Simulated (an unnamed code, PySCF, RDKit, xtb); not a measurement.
# Isomers of CdSi2N2H8, a sample narrowed down, part 2 of 2

Which of a sample of isomers of CdSi2N2H8 is the most stable in the gas at 298.15 K, and what are its properties? The sample is small against all isomers, and the most stable one of this formula need not be in it. One structure proposed beforehand is put among the starts (marked given), to see whether the search confirms or beats it.

xtb, the unnamed code and PySCF; isolated molecules. The steps go on from the part before.

### Step 9. Thermal terms of the finalists

As xtb prints them, at 298.15 K, with its own treatment of low modes:

| label | SMILES | spin | lowest mode (cm⁻¹) | zero-point (kcal/mol) | G − E (kcal/mol) |
| --- | --- | --- | --- | --- | --- |
| c774ar | [NH2][Cd][N]([SiH3])[SiH3] ‡ | singlet | 18i | 46.0 | 21.9 |

‡ marks the bonded skeleton alone, with all bonds drawn single: no Lewis structure was assigned that passes a check against the bond lengths.

c774ar keeps an imaginary mode, a small one that points to a nearly free motion; the harmonic terms are rough for it.

### Step 10. Energies at the top level

Each finalist gets a single point at CCSD(T)/def2-SVP + MP2/def2-TZVPP - MP2/def2-SVP.

c774ar, CCSD(T)/def2-SVP:

The input, input.yaml:

```yaml
basis:
  gaussian: {orbitals: def2-SVP}
crystal:
  periodic: [false, false, false]
  atoms:
    - {symbol: Cd, position_ang: [-1.319208, 0.573700, 0.412658]}
    - {symbol: "N", position_ang: [-3.133846, 1.216819, 0.939970]}
    - {symbol: "N", position_ang: [0.446883, -0.231834, -0.156187]}
    - {symbol: Si, position_ang: [0.488023, -1.898970, -0.642438]}
    - {symbol: Si, position_ang: [1.860735, 0.775036, -0.123309]}
    - {symbol: H, position_ang: [-3.483053, 1.980800, 0.363563]}
    - {symbol: H, position_ang: [-3.193680, 1.531063, 1.907194]}
    - {symbol: H, position_ang: [-0.903643, -2.454733, -0.579506]}
    - {symbol: H, position_ang: [0.994265, -2.074408, -2.043504]}
    - {symbol: H, position_ang: [1.358821, -2.738848, 0.244659]}
    - {symbol: H, position_ang: [2.901629, 0.283768, 0.838920]}
    - {symbol: H, position_ang: [2.522040, 0.880485, -1.465548]}
    - {symbol: H, position_ang: [1.461024, 2.157133, 0.303539]}
correlation: {method: ccsd_t, frozen_orbitals: {Cd: 0, "N": 1, Si: 5, H: 0}}
```

Run with:

```
$ dft run input.yaml --threads 2 --pin off --max-ram 6090MiB --events-out events.jsonl --progress --plain --runs-dir runs
```

The log of the run, shortened:

```text
Warning: RAYON_NUM_THREADS=2 ignored (pool sized by the plan → 2); use --threads N
Functional definition: HF
  name "HF"
[...]
1354 factors; integrals over basis functions are off by at most 1.2e-3 eV
[...]
mean field -23347.55874390 eV, -858.0069582946 hartree, gradient 2.1e-6 eV, S^2 0.000000; 0 other end points of the search recorded, 0 dependent functions left out
12 core orbitals not correlated, not the lowest: weight in the atoms' cores, before any rotation towards them, 1.000 or more for the frozen orbitals, at most 0.000 for the correlated occupied ones
reference -23347.55874390 eV, -858.0069582946 hartree; 23, 23 occupied and 100, 100 virtual orbitals, 1354 factors
second order -25.35015789 eV of doubles, -0.00000000 eV of singles
cycle   1  -25.49244094 eV  change   -1.4e-1 eV  update   1.4e-1
[...]
cycle  10  -26.38542164 eV  change   -2.3e-5 eV  update   3.9e-5
perturbative correction -0.72798886 eV, -0.0267530973 hartree
Total energy: -23374.67215440 eV, -859.0033577524 hartree
```

Wall time 47 s (2 threads of Arm Neoverse V2, shared host); peak memory 1.1 GiB.

### Step 11. c774ar at MP2/def2-TZVPP

input.yaml: that of step 10 with these lines changed.

```diff
@@ -1,3 +1 @@
-basis:
-  gaussian: {orbitals: def2-SVP}
 crystal:
@@ -6,4 +4,4 @@
     - {symbol: Cd, position_ang: [-1.319208, 0.573700, 0.412658]}
-    - {symbol: "N", position_ang: [-3.133846, 1.216819, 0.939970]}
-    - {symbol: "N", position_ang: [0.446883, -0.231834, -0.156187]}
+    - {symbol: N, position_ang: [-3.133846, 1.216819, 0.939970]}
+    - {symbol: N, position_ang: [0.446883, -0.231834, -0.156187]}
     - {symbol: Si, position_ang: [0.488023, -1.898970, -0.642438]}
@@ -18,2 +16,7 @@
     - {symbol: H, position_ang: [1.461024, 2.157133, 0.303539]}
-correlation: {method: ccsd_t, frozen_orbitals: {Cd: 0, "N": 1, Si: 5, H: 0}}
+basis:
+  gaussian:
+    orbitals: def2-TZVPP
+correlation:
+  method: mp2
+  frozen_orbitals: {Cd: 0, "N": 1, Si: 5, H: 0}
```

Run with:

```
$ dft run input.yaml --threads 2 --pin off --max-ram 6090MiB --events-out events.jsonl --progress --plain --runs-dir runs
```

The log of the run:

```text
Warning: RAYON_NUM_THREADS=2 ignored (pool sized by the plan → 2); use --threads N
[... 2 set-up lines as earlier in the session ...]
  exchange = exact_x
  correlation = 0
1868 factors; integrals over basis functions are off by at most 1.1e-3 eV
mean field evaluation 1: about -23351.4701 eV, gradient 5.2e1 eV
mean field evaluation 2: about -23351.9498 eV, gradient 5.2e1 eV
mean field evaluation 4: about -23357.9275 eV, gradient 4.8e0 eV
mean field evaluation 8: about -23358.0185 eV, gradient 4.5e-1 eV
mean field evaluation 16: about -23358.0193 eV, gradient 1.5e-6 eV
mean field -23358.01932305 eV, -858.3913774880 hartree, gradient 1.5e-6 eV, S^2 0.000000; 0 other end points of the search recorded, 0 dependent functions left out
12 core orbitals not correlated, not the lowest: weight in the atoms' cores, before any rotation towards them, 1.000 or more for the frozen orbitals, at most 0.000 for the correlated occupied ones
reference -23358.01932305 eV, -858.3913774880 hartree; 23, 23 occupied and 279, 279 virtual orbitals, 1868 factors
second order -38.41079126 eV of doubles, -0.00000000 eV of singles
Total energy: -23396.43011431 eV, -859.8029480310 hartree
```

Wall time 11 s (2 threads of Arm Neoverse V2, shared host); peak memory 0.92 GiB.

### Step 12. The ranking

Energies in kcal/mol from c774ar; G adds the thermal terms to the CCSD(T)/def2-SVP + MP2/def2-TZVPP - MP2/def2-SVP energy. The columns left of the relaxed level are at the tight-binding geometries, except for labels with r, relaxed at the screening level.

```csv
label,SMILES,spin,r2SCAN-D4/def2-SVP,PBE0-D4/def2-SVP,HF/def2-SVP,MP2/def2-SVP,CCSD(T)/def2-SVP + MP2/def2-TZVPP - MP2/def2-SVP,G,share at equilibrium,T1
c774ar,[NH2][Cd][N]([SiH3])[SiH3] ‡,singlet,0.0,0.0,0.0,0.0,0.0,0.0,100.0 %,0.015
```

‡ marks the bonded skeleton alone, with all bonds drawn single: no Lewis structure was assigned that passes a check against the bond lengths.

Lowest found: c774ar, `[NH2][Cd][N]([SiH3])[SiH3]` ‡, a singlet. Bond lengths: Cd1–N2 1.996 Å, Cd1–N3 2.023 Å, N3–Si4 1.737 Å, N3–Si5 1.736 Å, N2–H6 1.019 Å, N2–H7 1.019 Å, Si4–H8 1.500 Å, Si4–H9 1.500 Å, Si4–H10 1.500 Å, Si5–H11 1.500 Å, Si5–H12 1.500 Å, Si5–H13 1.501 Å. Some angles: N2–Cd1–N3 175.1°, Cd1–N3–Si4 118.8°, Cd1–N3–Si5 118.3°, Si4–N3–Si5 122.9°, Cd1–N2–H6 113.8°, Cd1–N2–H7 113.8°, N3–Si4–H8 108.8°, N3–Si4–H9 112.4°, N3–Si4–H10 112.7°, N3–Si5–H11 112.8°.

```xyz
13

Cd   -1.3192    0.5737    0.4127
N    -3.1338    1.2168    0.9400
N     0.4469   -0.2318   -0.1562
Si    0.4880   -1.8990   -0.6424
Si    1.8607    0.7750   -0.1233
H    -3.4831    1.9808    0.3636
H    -3.1937    1.5311    1.9072
H    -0.9036   -2.4547   -0.5795
H     0.9943   -2.0744   -2.0435
H     1.3588   -2.7388    0.2447
H     2.9016    0.2838    0.8389
H     2.5220    0.8805   -1.4655
H     1.4610    2.1571    0.3035
```

‡ marks the bonded skeleton alone, with all bonds drawn single: no Lewis structure was assigned that passes a check against the bond lengths.

### Step 13. Density, orbitals and dipole (PBE0/def2-SVPD)

input.yaml: that of step 11 with these lines changed.

```diff
@@ -5,3 +5,3 @@
     - {symbol: N, position_ang: [-3.133846, 1.216819, 0.939970]}
-    - {symbol: N, position_ang: [0.446883, -0.231834, -0.156187]}
+    - {symbol: "N", position_ang: [0.446883, -0.231834, -0.156187]}
     - {symbol: Si, position_ang: [0.488023, -1.898970, -0.642438]}
@@ -18,5 +18,5 @@
   gaussian:
-    orbitals: def2-TZVPP
-correlation:
-  method: mp2
-  frozen_orbitals: {Cd: 0, "N": 1, Si: 5, H: 0}
+    orbitals: def2-SVPD
+hamiltonian:
+  xc: {name: PBE0}
+output: {forces: true, orbitals: {seedname: orbitals}}
```

Run with:

```
$ dft run input.yaml --threads 2 --pin off --max-ram 6090MiB --events-out events.jsonl --progress --plain --runs-dir runs
```

The log of the run, shortened:

```text
Warning: RAYON_NUM_THREADS=2 ignored (pool sized by the plan → 2); use --threads N
[... 2 set-up lines as earlier in the session ...]
[...]
1814 factors; integrals over basis functions are off by at most 1.2e-3 eV
[...]
mean field -23413.01416066 eV, -860.4124004931 hartree, gradient 2.0e-5 eV, S^2 0.000000; 0 other end points of the search recorded, 0 dependent functions left out
[...]
reference -23413.01420440 eV, -860.4124021005 hartree; 35, 35 occupied and 151, 151 virtual orbitals, 1814 factors
Total energy: -23413.01420440 eV, -860.4124021005 hartree
Atom 0 at    -1.319208     0.573700     0.412658 Å, force     0.080666    -0.069282    -0.035789 eV/Å
Atom 1 at    -3.133846     1.216819     0.939970 Å, force    -0.153701     0.179356     0.081262 eV/Å
Atom 2 at     0.446883    -0.231834    -0.156187 Å, force     0.057160    -0.007761    -0.011281 eV/Å
Atom 3 at     0.488023    -1.898970    -0.642438 Å, force    -0.034129    -0.110170    -0.026549 eV/Å
Atom 4 at     1.860735     0.775036    -0.123309 Å, force     0.080815     0.089398     0.009578 eV/Å
Atom 5 at    -3.483053     1.980800     0.363563 Å, force     0.008712    -0.064876     0.048129 eV/Å
Atom 6 at    -3.193680     1.531063     1.907194 Å, force    -0.014525    -0.028942    -0.074441 eV/Å
Atom 7 at    -0.903643    -2.454733    -0.579506 Å, force     0.016642     0.000686    -0.002441 eV/Å
Atom 8 at     0.994265    -2.074408    -2.043504 Å, force    -0.002784     0.018539     0.016101 eV/Å
Atom 9 at     1.358821    -2.738848     0.244659 Å, force    -0.005453     0.024148    -0.002204 eV/Å
Atom 10 at     2.901629     0.283768     0.838920 Å, force    -0.021503    -0.007023    -0.008046 eV/Å
Atom 11 at     2.522040     0.880485    -1.465548 Å, force    -0.018504    -0.011063     0.009856 eV/Å
Atom 12 at     1.461024     2.157133     0.303539 Å, force     0.006604    -0.013010    -0.004177 eV/Å
Dipole moment:    -0.189364     0.308599     0.124887 e Å
```

It took 8.1 s on 2 threads of Arm Neoverse V2, shared host; peak memory 0.59 GiB.

### Step 14. Electronic excitations (TD-PBE0/def2-SVPD)

An in-house driver calls PySCF's response routines at TD-PBE0/def2-SVPD; it has no typed input.

The log of the run:

```text
coarse grid: 51048 points
cycle   1  E = -857.6686376755  dE = -1.149e+01  |g| = 2.663e+00  |ddm| = 1.080e+01
cycle   2  E = -792.4244256975  dE =  6.524e+01  |g| = 8.811e+00  |ddm| = 8.008e+01
cycle   3  E = -860.2303486225  dE = -6.781e+01  |g| = 7.581e-01  |ddm| = 8.025e+01
cycle   4  E = -860.1217396611  dE =  1.086e-01  |g| = 1.134e+00  |ddm| = 2.381e+00
cycle   5  E = -860.4091508013  dE = -2.874e-01  |g| = 1.194e-01  |ddm| = 1.228e+00
cycle   6  E = -860.4093969163  dE = -2.461e-04  |g| = 1.170e-01  |ddm| = 3.380e-01
cycle   7  E = -860.4125112381  dE = -3.114e-03  |g| = 1.646e-02  |ddm| = 1.884e-01
cycle   8  E = -860.4125865724  dE = -7.533e-05  |g| = 5.588e-03  |ddm| = 3.244e-02
cycle   9  E = -860.4125934459  dE = -6.874e-06  |g| = 1.564e-03  |ddm| = 9.987e-03
final grid: 103216 points
cycle  10  E = -860.4125458244  dE =  4.489e-07  |g| = 2.290e-03  |ddm| = 6.158e-03
cycle  11  E = -860.4125431522  dE =  2.672e-06  |g| = 4.108e-03  |ddm| = 7.307e-03
cycle  12  E = -860.4125470861  dE = -3.934e-06  |g| = 5.068e-04  |ddm| = 4.523e-03
cycle  13  E = -860.4125471478  dE = -6.171e-08  |g| = 4.447e-05  |ddm| = 6.780e-04
cycle  14  E = -860.4125471482  dE = -4.061e-10  |g| = 1.455e-05  |ddm| = 8.225e-05
converged SCF energy = -860.4125471482

Static polarisability (au): isotropic 101.936, principal 81.417 99.827 124.563

Singlet excitations
state   eV       nm        f      main configurations
  1   4.7186    262.8   0.00995   H->L 0.98
  2   4.7950    258.6   0.06141   H-1->L 0.94
  3   5.6374    219.9   0.00841   H-1->L+1 0.98
  4   5.8474    212.0   0.01537   H->L+1 0.87, H-2->L 0.11
  5   5.9394    208.7   0.00027   H->L+2 0.98
  6   6.1397    201.9   0.01875   H-1->L+2 0.80, H-2->L 0.12
  7   6.3118    196.4   0.11515   H-2->L 0.74, H-1->L+2 0.12, H->L+1 0.08
  8   6.5038    190.6   0.00070   H->L+3 0.86, H->L+5 0.10

Triplet excitations (Tamm-Dancoff, eV): 4.1059 4.4097 5.4263
```

The roots found:

| excited state | energy (eV) | strength |
| --- | --- | --- |
| 1 | 4.719 | 0.0100 |
| 2 | 4.795 | 0.0614 |
| 3 | 5.637 | 0.0084 |
| 4 | 5.847 | 0.0154 |
| 5 | 5.939 | 0.0003 |
| 6 | 6.140 | 0.0187 |
| 7 | 6.312 | 0.1152 |
| 8 | 6.504 | 0.0007 |

### Step 15. The cation at the same geometry (PBE0/def2-SVPD)

input.yaml: that of step 13 with these lines changed.

```diff
@@ -4,3 +4,3 @@
     - {symbol: Cd, position_ang: [-1.319208, 0.573700, 0.412658]}
-    - {symbol: N, position_ang: [-3.133846, 1.216819, 0.939970]}
+    - {symbol: "N", position_ang: [-3.133846, 1.216819, 0.939970]}
     - {symbol: "N", position_ang: [0.446883, -0.231834, -0.156187]}
@@ -19,4 +19,7 @@
     orbitals: def2-SVPD
+total_charge: 1
+magnetization:
+  spin_polarized: true
+  initial_magnetization: 1
 hamiltonian:
   xc: {name: PBE0}
-output: {forces: true, orbitals: {seedname: orbitals}}
```

Run with:

```
$ dft run input.yaml --threads 2 --pin off --max-ram 6090MiB --events-out events.jsonl --progress --plain --runs-dir runs
```

The log of the run:

```text
Warning: RAYON_NUM_THREADS=2 ignored (pool sized by the plan → 2); use --threads N
[... 2 set-up lines as earlier in the session ...]
  parameter a = 0.25
  parameter kappa = 0.804
  parameter beta = 0.06672455060314922
  exchange = (1 - a)*pbe_x(kappa = kappa, mu = beta*pi^2/3) + a*exact_x
  correlation = pbe_c(beta = beta)
1699 factors; their error is unknown
mean field evaluation 1: about -23383.4509 eV, gradient 6.8e1 eV
mean field evaluation 2: about -23316.9664 eV, gradient 1.1e2 eV
mean field evaluation 4: about -23394.9516 eV, gradient 4.1e1 eV
mean field evaluation 8: about -23403.9609 eV, gradient 1.7e0 eV
mean field evaluation 16: about -23404.2312 eV, gradient 1.8e-1 eV
mean field evaluation 32: about -23403.0593 eV, gradient 1.4e1 eV
mean field -23404.23136263 eV, -860.0896386189 hartree, gradient 3.6e-5 eV, S^2 0.765398; 3 other end points of the search recorded, 0 dependent functions left out
reference -23404.23140743 eV, -860.0896402650 hartree; 35, 34 occupied and 151, 152 virtual orbitals, 1699 factors
Total energy: -23404.23140743 eV, -860.0896402650 hartree
```

Run time: 26 s. Hardware: 2 threads of Arm Neoverse V2, shared host; peak memory 0.78 GiB.

Difference from the parent: 8.78 eV.

### Step 16. The anion at the same geometry (PBE0/def2-SVPD)

input.yaml: that of step 15 with these lines changed.

```diff
@@ -19,3 +19,3 @@
     orbitals: def2-SVPD
-total_charge: 1
+total_charge: -1
 magnetization:
@@ -25 +25,3 @@
   xc: {name: PBE0}
+scf:
+  lower_state_search: "off"
```

Run with:

```
$ dft run input.yaml --threads 2 --pin off --max-ram 6090MiB --events-out events.jsonl --progress --plain --runs-dir runs
```

The log of the run, shortened:

```text
Warning: RAYON_NUM_THREADS=2 ignored (pool sized by the plan → 2); use --threads N
[... 2 set-up lines as earlier in the session ...]
[...]
1699 factors; their error is unknown
[...]
mean field -23412.80667698 eV, -860.4047756087 hartree, gradient 7.8e-6 eV, S^2 0.752331; 0 other end points of the search recorded, 0 dependent functions left out
reference -23412.80672713 eV, -860.4047774518 hartree; 36, 35 occupied and 150, 151 virtual orbitals, 1699 factors
Total energy: -23412.80672713 eV, -860.4047774518 hartree
Checks for a lower state left out: stability, starts, cluster_reference, orbital_swaps, neighbouring_geometries, increment
```

Run time: 7.8 s. Hardware: 2 threads of Arm Neoverse V2, shared host; peak memory 0.65 GiB.

Parent less the species with the added electron: -0.21 eV. In this basis the extra electron isn't bound at this geometry, so the number hangs on the basis; a diffuse state bound by the dipole can't be described by it.

### Step 17. The triplet at the same geometry (PBE0/def2-SVPD)

input.yaml: that of step 16 with these lines changed.

```diff
@@ -17,11 +17,5 @@
 basis:
-  gaussian:
-    orbitals: def2-SVPD
-total_charge: -1
-magnetization:
-  spin_polarized: true
-  initial_magnetization: 1
-hamiltonian:
-  xc: {name: PBE0}
-scf:
-  lower_state_search: "off"
+  gaussian: {orbitals: def2-SVPD}
+total_charge: 0
+magnetization: {spin_polarized: true, initial_magnetization: 2}
+hamiltonian: {xc: pbe0}
```

Run with:

```
$ dft run input.yaml --threads 2 --pin off --max-ram 6090MiB --events-out events.jsonl --progress --plain --runs-dir runs
```

The log of the run, shortened:

```text
Warning: RAYON_NUM_THREADS=2 ignored (pool sized by the plan → 2); use --threads N
[... 7 set-up lines as earlier in the session ...]
1699 factors; their error is unknown
mean field evaluation 1: about -23397.6719 eV, gradient 4.9e1 eV
mean field evaluation 2: about -23351.1122 eV, gradient 9.3e1 eV
mean field evaluation 4: about -23403.4080 eV, gradient 3.0e1 eV
mean field evaluation 8: about -23408.3814 eV, gradient 3.2e0 eV
mean field evaluation 16: about -23408.4661 eV, gradient 1.0e-1 eV
mean field evaluation 32: about -23407.9321 eV, gradient 1.1e1 eV
mean field -23408.71658619 eV, -860.2544675444 hartree, gradient 6.4e-6 eV, S^2 2.009434; 5 other end points of the search recorded, 0 dependent functions left out
reference -23408.71663510 eV, -860.2544693420 hartree; 36, 34 occupied and 150, 152 virtual orbitals, 1699 factors
Total energy: -23408.71663510 eV, -860.2544693420 hartree
```

It took 49 s on 2 threads of Arm Neoverse V2, shared host; peak memory 1.1 GiB.

It lies 4.30 eV above the singlet.

### Step 18. Summary of results

This closing draws on all 2 parts.

| quantity | value |
| --- | --- |
| lowest structure found | [NH2][Cd][N]([SiH3])[SiH3] ‡, singlet |
| funnel | 10 starts, 5 minima at GFN2-xTB from these starts (8 with those found later), 6 screening runs, 1 rescued, 3 relaxed, 1 ranked |
| dipole moment (PBE0/def2-SVPD) | 1.84 D |
| HOMO energy (PBE0/def2-SVPD) | -7.18 eV |
| LUMO energy (PBE0/def2-SVPD) | -1.19 eV |
| HOMO–LUMO gap (PBE0/def2-SVPD) | 5.99 eV |
| lowest excitation (TD-PBE0/def2-SVPD) | 4.72 eV (f = 0.010) |
| strongest of the states computed, same level | 6.31 eV (f = 0.115) |
| lowest triplet excitation, same level, Tamm-Dancoff | 4.11 eV |
| vertical ionisation energy | 8.78 eV |
| vertical electron affinity | -0.21 eV (unbound: the value depends on the basis) |
| vertical triplet less singlet | +4.30 eV |

`[NH2][Cd][N]([SiH3])[SiH3]` ‡ comes out lowest. Only this structure reached the final ranking, so no rival was compared at the last level. Spin-orbit coupling, which matters for elements this heavy, is left out. The structure proposed beforehand is the winner. The search is not exhaustive (a finite list of starts, one conformer a finalist), so a lower isomer can't be ruled out. Only 1 drawn pattern was tried, so whole families of isomers are missing, and the result ranks this sample alone.

‡ marks the bonded skeleton alone, with all bonds drawn single: no Lewis structure was assigned that passes a check against the bond lengths.
